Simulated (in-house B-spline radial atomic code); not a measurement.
**Bk¹³⁺: excited configurations in jj coupling**

How much energy does it take to promote electrons of Bk¹³⁺ to other shells? Each configuration is solved by itself and compared with the reference.

Method: Dirac-Hartree-Fock, average of configuration, Fermi nucleus, basis-set limit. Code: in-house B-spline radial atomic code version 1.

**1. Starting point**

- element: berkelium (Z = 97)
- charge: +13
- electrons: 84
- configuration: 1s2 2s2 2p6 3s2 3p6 3d10 4s2 4p6 4d10 4f14 5s2 5p6 5d10 5f-2 6s2 6p-2
- Hamiltonian: Dirac-Coulomb
- nucleus: Fermi, rms radius 5.815 fm

In configurations, a minus sign after the shell means j = l − 1/2 and a plus sign j = l + 1/2; the count of electrons follows.

Settings, as recorded:

```ini
Z = 97
electrons = 84.0
configuration = 1s2 2s2 2p6 3s2 3p6 3d10 4s2 4p6 4d10 4f14 5s2 5p6 5d10 5f-2 6s2 6p-2
hamiltonian = dirac
method = hf
spin_polarised = False
nucleus = fermi
rms_radius = 5.815319278795736
mass_number = 247
atomic_mass = 247.070305889
speed_of_light = 137.035999084
```

This reference run was done before. Its total energy is -32139.355555 hartree, and its levels are (the highest eight at most):

| orbital | occupation | energy (eV) | <r> (bohr) |
| --- | --- | --- | --- |
| 5s1/2 | 2 | -651.96 | 0.6003 |
| 5p1/2 | 2 | -574.40 | 0.6189 |
| 5p3/2 | 4 | -489.89 | 0.6908 |
| 5d3/2 | 4 | -371.92 | 0.7481 |
| 5d5/2 | 6 | -355.21 | 0.7684 |
| 6s1/2 | 2 | -261.20 | 1.170 |
| 6p1/2 | 2 | -233.63 | 1.237 |
| 5f5/2 | 2 | -227.31 | 0.9177 |

**2. Run with 1s2 2s2 2p6 3s2 3p6 3d10 4s2 4p6 4d10 4f-5 4f+8 5s2 5p6 5d10 5f+2 6s2 6p-1 6p+1 10g+1**

Settings, as recorded:

```ini
Z = 97
electrons = 84.0
configuration = 1s2 2s2 2p6 3s2 3p6 3d10 4s2 4p6 4d10 4f-5 4f+8 5s2 5p6 5d10 5f+2 6s2 6p-1 6p+1 10g+1
hamiltonian = dirac
method = hf
spin_polarised = False
nucleus = fermi
rms_radius = 5.815319278795736
mass_number = 247
atomic_mass = 247.070305889
speed_of_light = 137.035999084
```

Results of the run (chosen fields of its result record, rounded):

```text
{
  "status": "converged",
  "scf [iteration, energy, orbital gradient]": [
    [1, -32071.9967182, 2.27],
    [2, -32106.1741891, 0.715],
    [3, -32110.9636235, 0.215],
    [4, -32111.3667689, 0.0721],
    [5, -32111.4094084, 0.022],
    [6, -32111.4145996, 0.00572],
    [7, -32111.4148247, 0.000292],
    [8, -32111.414825, 1.79e-05],
    [9, -32111.414825, 4.93e-07]
  ],
  "energy [hartree]": {"total": -32111.414825, "kinetic": 40486.3134792, "nuclear": -83110.0233486, "coulomb": 11010.9780154, "exact_exchange": -498.682971088},
  "breit [hartree]": {"gaunt": 51.07005, "retardation": -5.352684, "frequency_dependence": -1.30212},
  "qed [hartree]": {"self_energy": 42.84502, "uehling": -11.62759, "wichmann_kroll": 0.655493},
  "recoil [hartree]": 0.03952051,
  "total_with_corrections [hartree]": -32035.0871375,
  "orbitals [hartree, bohr; first row names the columns]": [
    ["name", "occ", "eps", "<r>"],
    ["1s1/2", 2.0, -4882.0339, 0.012602],
    ["2s1/2", 2.0, -946.75056, 0.052011],
    ["2p1/2", 2.0, -914.05458, 0.041834],
    ["2p3/2", 4.0, -730.29168, 0.052734],
    ["3s1/2", 2.0, -254.51826, 0.13562],
    ["3p1/2", 2.0, -239.58203, 0.1271],
    ["3p3/2", 4.0, -196.27979, 0.14654],
    ["3d3/2", 4.0, -173.04575, 0.1261],
    ["3d5/2", 6.0, -164.69944, 0.13181],
    ["4s1/2", 2.0, -76.303259, 0.29246],
    ["4p1/2", 2.0, -69.373232, 0.28997],
    ["4p3/2", 4.0, -57.585294, 0.32594],
    ["4d3/2", 4.0, -46.601602, 0.32037],
    ["4d5/2", 6.0, -44.58098, 0.33081],
    ["4f5/2", 5.0, -30.252564, 0.31468],
    ["4f7/2", 8.0, -29.744002, 0.31949],
    ["5s1/2", 2.0, -25.256317, 0.5942],
    ["5p1/2", 2.0, -22.29706, 0.61225],
    ["5p3/2", 4.0, -19.214083, 0.68131],
    ["5d3/2", 4.0, -14.629738, 0.73184],
    ["5d5/2", 6.0, -14.226421, 0.75369],
    ["5f7/2", 2.0, -9.2087958, 0.89026],
    ["6s1/2", 2.0, -10.345442, 1.1451],
    ["6p1/2", 1.0, -9.3203893, 1.2055],
    ["6p3/2", 1.0, -8.4298067, 1.3208],
    ["10g9/2", 1.0, -1.075047, 9.01]
  ],
  "sum_r [bohr^k]": {"-1": 857.0293, "1": 40.88973, "2": 114.0732},
  "energy_minus_base [hartree]": 27.9407298,
  "energy_minus_base_with_corrections [hartree]": 27.9318937
}
```

Run time: 3.3 s. Hardware: 1 thread, shared host.

energy_minus_base is the energy less that of the reference run.

Radial density 4πr²n(r) and radial functions P(r) = rR(r):

| r (bohr) | 4πr²n | 5f7/2 | 6p3/2 | 10g9/2 |
| --- | --- | --- | --- | --- |
| 0.00203 | 68.81 | 0.0000 | 0.0074 | 0.0000 |
| 0.00337 | 108.9 | 0.0000 | 0.0179 | 0.0000 |
| 0.00560 | 145.8 | 0.0000 | 0.0413 | 0.0000 |
| 0.00931 | 153.4 | 0.0002 | 0.0882 | 0.0000 |
| 0.0155 | 135.6 | 0.0010 | 0.1643 | 0.0000 |
| 0.0257 | 159.7 | 0.0060 | 0.2334 | 0.0000 |
| 0.0427 | 188.6 | 0.0309 | 0.1684 | 0.0001 |
| 0.0710 | 155.3 | 0.1278 | -0.1429 | 0.0008 |
| 0.118 | 184.1 | 0.3777 | -0.3011 | 0.0054 |
| 0.196 | 116.8 | 0.6525 | 0.2606 | 0.0258 |
| 0.326 | 116.0 | 0.3195 | 0.2254 | 0.0854 |
| 0.542 | 47.11 | -0.7642 | -0.6539 | 0.1837 |
| 0.900 | 23.75 | -1.1592 | 0.4305 | 0.1792 |
| 1.50 | 3.888 | -0.4471 | 0.9860 | -0.1547 |
| 2.49 | 0.04585 | -0.0321 | 0.1542 | 0.0521 |
| 4.13 | 0.02201 | -0.0001 | 0.0013 | -0.1484 |
| 6.87 | 0.1167 | 0.0000 | 0.0000 | 0.3416 |
| 11.4 | 0.1775 | 0.0000 | 0.0000 | -0.4213 |
| 19.0 | 9.842e-06 | 0.0000 | 0.0000 | -0.0031 |
| 31.5 | 2.589e-10 | 0.0000 | 0.0000 | 0.0000 |

Clear maxima of the radial density (full grid of the record): 0.0072, 0.043, 0.12, 0.25, 3.2, 6.9, 11 bohr.

**3. 1s2 2s2 2p6 3s2 3p6 3d10 4s2 4p6 4d10 4f14 5s2 5p6 5d10 5f-2 6s2 6p-1 10f-1**

Settings, as recorded:

```ini
Z = 97
electrons = 84.0
configuration = 1s2 2s2 2p6 3s2 3p6 3d10 4s2 4p6 4d10 4f14 5s2 5p6 5d10 5f-2 6s2 6p-1 10f-1
hamiltonian = dirac
method = hf
spin_polarised = False
nucleus = fermi
rms_radius = 5.815319278795736
mass_number = 247
atomic_mass = 247.070305889
speed_of_light = 137.035999084
```

Results of the run:

```text
{
  "status": "converged",
  "scf [iteration, energy, orbital gradient]": [
    [1, -32098.5373634, 2.17],
    [2, -32128.422575, 0.642],
    [3, -32131.7538331, 0.199],
    [4, -32132.0379084, 0.0698],
    [5, -32132.0722531, 0.0188],
    [6, -32132.0754155, 0.00537],
    [7, -32132.0756262, 0.000235],
    [8, -32132.0756265, 1.51e-05],
    [9, -32132.0756265, 8.24e-07]
  ],
  "energy [hartree]": {"total": -32132.0756265, "kinetic": 40503.6693355, "nuclear": -83237.8175153, "coulomb": 11104.9470455, "exact_exchange": -502.874492255},
  "breit [hartree]": {"gaunt": 51.06842, "retardation": -5.348722, "frequency_dependence": -1.29965},
  "qed [hartree]": {"self_energy": 42.83238, "uehling": -11.62584, "wichmann_kroll": 0.6553924},
  "recoil [hartree]": 0.03949722,
  "total_with_corrections [hartree]": -32055.7541459,
  "orbitals [hartree, bohr; first row names the columns]": [
    ["name", "occ", "eps", "<r>"],
    ["1s1/2", 2.0, -4880.6793, 0.012602],
    ["2s1/2", 2.0, -945.2914, 0.052008],
    ["2p1/2", 2.0, -912.62222, 0.041831],
    ["2p3/2", 4.0, -728.82677, 0.05273],
    ["3s1/2", 2.0, -252.97304, 0.13564],
    ["3p1/2", 2.0, -238.0844, 0.12713],
    ["3p3/2", 4.0, -194.72305, 0.14657],
    ["3d3/2", 4.0, -171.59826, 0.12618],
    ["3d5/2", 6.0, -163.11843, 0.13183],
    ["4s1/2", 2.0, -75.044488, 0.29322],
    ["4p1/2", 2.0, -68.175007, 0.2908],
    ["4p3/2", 4.0, -56.3997, 0.3272],
    ["4d3/2", 4.0, -45.543819, 0.3219],
    ["4d5/2", 6.0, -43.397334, 0.33261],
    ["4f5/2", 6.0, -29.082765, 0.31746],
    ["4f7/2", 8.0, -28.472901, 0.32275],
    ["5s1/2", 2.0, -24.583058, 0.59992],
    ["5p1/2", 2.0, -21.716138, 0.61949],
    ["5p3/2", 4.0, -18.620764, 0.68955],
    ["5d3/2", 4.0, -14.269852, 0.74462],
    ["5d5/2", 6.0, -13.660938, 0.7658],
    ["5f5/2", 2.0, -8.9292309, 0.90673],
    ["6s1/2", 2.0, -10.062857, 1.1598],
    ["6p1/2", 1.0, -9.1210385, 1.2219],
    ["10f5/2", 1.0, -1.290797, 7.7395]
  ],
  "sum_r [bohr^k]": {"-1": 858.3468, "1": 38.94294, "2": 88.02594},
  "energy_minus_base [hartree]": 7.27992833,
  "energy_minus_base_with_corrections [hartree]": 7.26488531
}
```

Run time: 2.8 s. Hardware: 1 thread, shared host.

**4. Run with 1s2 2s2 2p6 3s2 3p6 3d10 4s2 4p6 4d10 4f14 5s2 5p6 5d10 5f-1 6s2 6p-1 6p+1 9d+1**

Settings, as recorded:

```ini
Z = 97
electrons = 84.0
configuration = 1s2 2s2 2p6 3s2 3p6 3d10 4s2 4p6 4d10 4f14 5s2 5p6 5d10 5f-1 6s2 6p-1 6p+1 9d+1
hamiltonian = dirac
method = hf
spin_polarised = False
nucleus = fermi
rms_radius = 5.815319278795736
mass_number = 247
atomic_mass = 247.070305889
speed_of_light = 137.035999084
```

Results of the run:

```text
{
  "status": "converged",
  "scf [iteration, energy, orbital gradient]": [
    [1, -32099.6136794, 2.17],
    [2, -32128.5375056, 0.616],
    [3, -32131.8456256, 0.19],
    [4, -32132.1301835, 0.0648],
    [5, -32132.1636454, 0.0182],
    [6, -32132.1669284, 0.00544],
    [7, -32132.1671519, 0.000252],
    [8, -32132.1671521, 1.56e-05],
    [9, -32132.1671521, 4.31e-07]
  ],
  "energy [hartree]": {"total": -32132.1671521, "kinetic": 40504.683261, "nuclear": -83224.0718584, "coulomb": 11089.6099534, "exact_exchange": -502.388508122},
  "breit [hartree]": {"gaunt": 51.08045, "retardation": -5.351046, "frequency_dependence": -1.301012},
  "qed [hartree]": {"self_energy": 42.83561, "uehling": -11.62604, "wichmann_kroll": 0.6554057},
  "recoil [hartree]": 0.03950713,
  "total_with_corrections [hartree]": -32055.8342794,
  "orbitals [hartree, bohr; first row names the columns]": [
    ["name", "occ", "eps", "<r>"],
    ["1s1/2", 2.0, -4880.8301, 0.012602],
    ["2s1/2", 2.0, -945.47663, 0.052009],
    ["2p1/2", 2.0, -912.79787, 0.041832],
    ["2p3/2", 4.0, -729.01464, 0.052731],
    ["3s1/2", 2.0, -253.19085, 0.13564],
    ["3p1/2", 2.0, -238.29434, 0.12713],
    ["3p3/2", 4.0, -194.94383, 0.14657],
    ["3d3/2", 4.0, -171.80253, 0.12618],
    ["3d5/2", 6.0, -163.33773, 0.13183],
    ["4s1/2", 2.0, -75.252839, 0.29317],
    ["4p1/2", 2.0, -68.378147, 0.29076],
    ["4p3/2", 4.0, -56.606331, 0.32713],
    ["4d3/2", 4.0, -45.741768, 0.32183],
    ["4d5/2", 6.0, -43.600616, 0.33253],
    ["4f5/2", 6.0, -29.271142, 0.31739],
    ["4f7/2", 8.0, -28.679075, 0.32261],
    ["5s1/2", 2.0, -24.761434, 0.59878],
    ["5p1/2", 2.0, -21.864629, 0.61801],
    ["5p3/2", 4.0, -18.78533, 0.68753],
    ["5d3/2", 4.0, -14.354014, 0.74121],
    ["5d5/2", 6.0, -13.804327, 0.7628],
    ["5f5/2", 1.0, -9.0252889, 0.89797],
    ["6s1/2", 2.0, -10.164926, 1.1545],
    ["6p1/2", 1.0, -9.1670941, 1.2145],
    ["6p3/2", 1.0, -8.2685173, 1.3324],
    ["9d5/2", 1.0, -1.9520745, 5.2138]
  ],
  "sum_r [bohr^k]": {"-1": 858.2051, "1": 36.76839, "2": 52.12129},
  "energy_minus_base [hartree]": 7.1884027,
  "energy_minus_base_with_corrections [hartree]": 7.18475176
}
```

Run time: 1.7 s. Hardware: 1 thread, shared host.

**5. 1s2 2s2 2p6 3s2 3p6 3d10 4s2 4p6 4d10 4f-5 4f+8 5s2 5p6 5d10 5f-1 5f+1 6s2 6p-2 9d-1**

Settings, as recorded:

```ini
Z = 97
electrons = 84.0
configuration = 1s2 2s2 2p6 3s2 3p6 3d10 4s2 4p6 4d10 4f-5 4f+8 5s2 5p6 5d10 5f-1 5f+1 6s2 6p-2 9d-1
hamiltonian = dirac
method = hf
spin_polarised = False
nucleus = fermi
rms_radius = 5.815319278795736
mass_number = 247
atomic_mass = 247.070305889
speed_of_light = 137.035999084
```

Results of the run:

```text
{
  "status": "converged",
  "scf [iteration, energy, orbital gradient]": [
    [1, -32074.1380055, 2.16],
    [2, -32108.2025662, 0.58],
    [3, -32112.780737, 0.196],
    [4, -32113.1721483, 0.0721],
    [5, -32113.2145928, 0.019],
    [6, -32113.2196025, 0.00583],
    [7, -32113.2198447, 0.000326],
    [8, -32113.2198454, 1.94e-05],
    [9, -32113.2198454, 6.54e-07]
  ],
  "energy [hartree]": {"total": -32113.2198454, "kinetic": 40490.9197316, "nuclear": -83129.0430474, "coulomb": 11024.1993601, "exact_exchange": -499.295889677},
  "breit [hartree]": {"gaunt": 51.08108, "retardation": -5.35273, "frequency_dependence": -1.300322},
  "qed [hartree]": {"self_energy": 42.84504, "uehling": -11.62832, "wichmann_kroll": 0.655541},
  "recoil [hartree]": 0.03950854,
  "total_with_corrections [hartree]": -32036.8800503,
  "orbitals [hartree, bohr; first row names the columns]": [
    ["name", "occ", "eps", "<r>"],
    ["1s1/2", 2.0, -4881.8508, 0.012602],
    ["2s1/2", 2.0, -946.58331, 0.052011],
    ["2p1/2", 2.0, -913.89392, 0.041833],
    ["2p3/2", 4.0, -730.12191, 0.052735],
    ["3s1/2", 2.0, -254.35728, 0.13562],
    ["3p1/2", 2.0, -239.43588, 0.12709],
    ["3p3/2", 4.0, -196.11243, 0.14654],
    ["3d3/2", 4.0, -172.90073, 0.12611],
    ["3d5/2", 6.0, -164.52815, 0.13181],
    ["4s1/2", 2.0, -76.14806, 0.29248],
    ["4p1/2", 2.0, -69.233046, 0.28992],
    ["4p3/2", 4.0, -57.426558, 0.32599],
    ["4d3/2", 4.0, -46.45683, 0.32041],
    ["4d5/2", 6.0, -44.423315, 0.33081],
    ["4f5/2", 5.0, -30.119532, 0.31456],
    ["4f7/2", 8.0, -29.576381, 0.31957],
    ["5s1/2", 2.0, -25.108039, 0.59443],
    ["5p1/2", 2.0, -22.200057, 0.61156],
    ["5p3/2", 4.0, -19.045912, 0.68184],
    ["5d3/2", 4.0, -14.564819, 0.73383],
    ["5d5/2", 6.0, -14.039066, 0.75387],
    ["5f5/2", 1.0, -9.1518286, 0.88495],
    ["5f7/2", 1.0, -9.0569159, 0.89183],
    ["6s1/2", 2.0, -10.238758, 1.145],
    ["6p1/2", 2.0, -9.1796996, 1.2075],
    ["9d3/2", 1.0, -1.9812002, 5.1371]
  ],
  "sum_r [bohr^k]": {"-1": 857.2254, "1": 36.91201, "2": 51.32189},
  "energy_minus_base [hartree]": 26.1357094,
  "energy_minus_base_with_corrections [hartree]": 26.1389808
}
```

Wall time 1.6 s (1 thread, shared host).

**6. All configurations in order**

| net move | configuration | energy above the reference (eV) | with Breit, QED, recoil (eV) | largest <r> (bohr) |
| --- | --- | --- | --- | --- |
| 5f5/2, 6p1/2 → 6p3/2, 9d5/2 | 1s2 2s2 2p6 3s2 3p6 3d10 4s2 4p6 4d10 4f14 5s2 5p6 5d10 5f-1 6s2 6p-1 6p+1 9d+1 | 195.61 | 195.51 | 5.21 |
| 6p1/2 → 10f5/2 | 1s2 2s2 2p6 3s2 3p6 3d10 4s2 4p6 4d10 4f14 5s2 5p6 5d10 5f-2 6s2 6p-1 10f-1 | 198.10 | 197.69 | 7.74 |
| 4f5/2, 5f5/2 → 5f7/2, 9d3/2 | 1s2 2s2 2p6 3s2 3p6 3d10 4s2 4p6 4d10 4f-5 4f+8 5s2 5p6 5d10 5f-1 5f+1 6s2 6p-2 9d-1 | 711.19 | 711.28 | 5.14 |
| 4f5/2, 2×5f5/2, 6p1/2 → 10g9/2, 2×5f7/2, 6p3/2 | 1s2 2s2 2p6 3s2 3p6 3d10 4s2 4p6 4d10 4f-5 4f+8 5s2 5p6 5d10 5f+2 6s2 6p-1 6p+1 10g+1 | 760.31 | 760.07 | 9.01 |

What this shows: The lowest of them is 5f5/2, 6p1/2 → 6p3/2, 9d5/2 at 195.61 eV and the highest 4f5/2, 2×5f5/2, 6p1/2 → 10g9/2, 2×5f7/2, 6p3/2 at 760.31 eV. 2 of them lie above the ionisation threshold that Koopmans' theorem gives (227.31 eV), where such states can decay by emitting an electron. Two partly filled shells share a symmetry and can mix in the average, which may lower the energy, for: 6p1/2 → 10f5/2; 4f5/2, 5f5/2 → 5f7/2, 9d3/2. These are averages over configurations, without correlation, not spectroscopic levels.
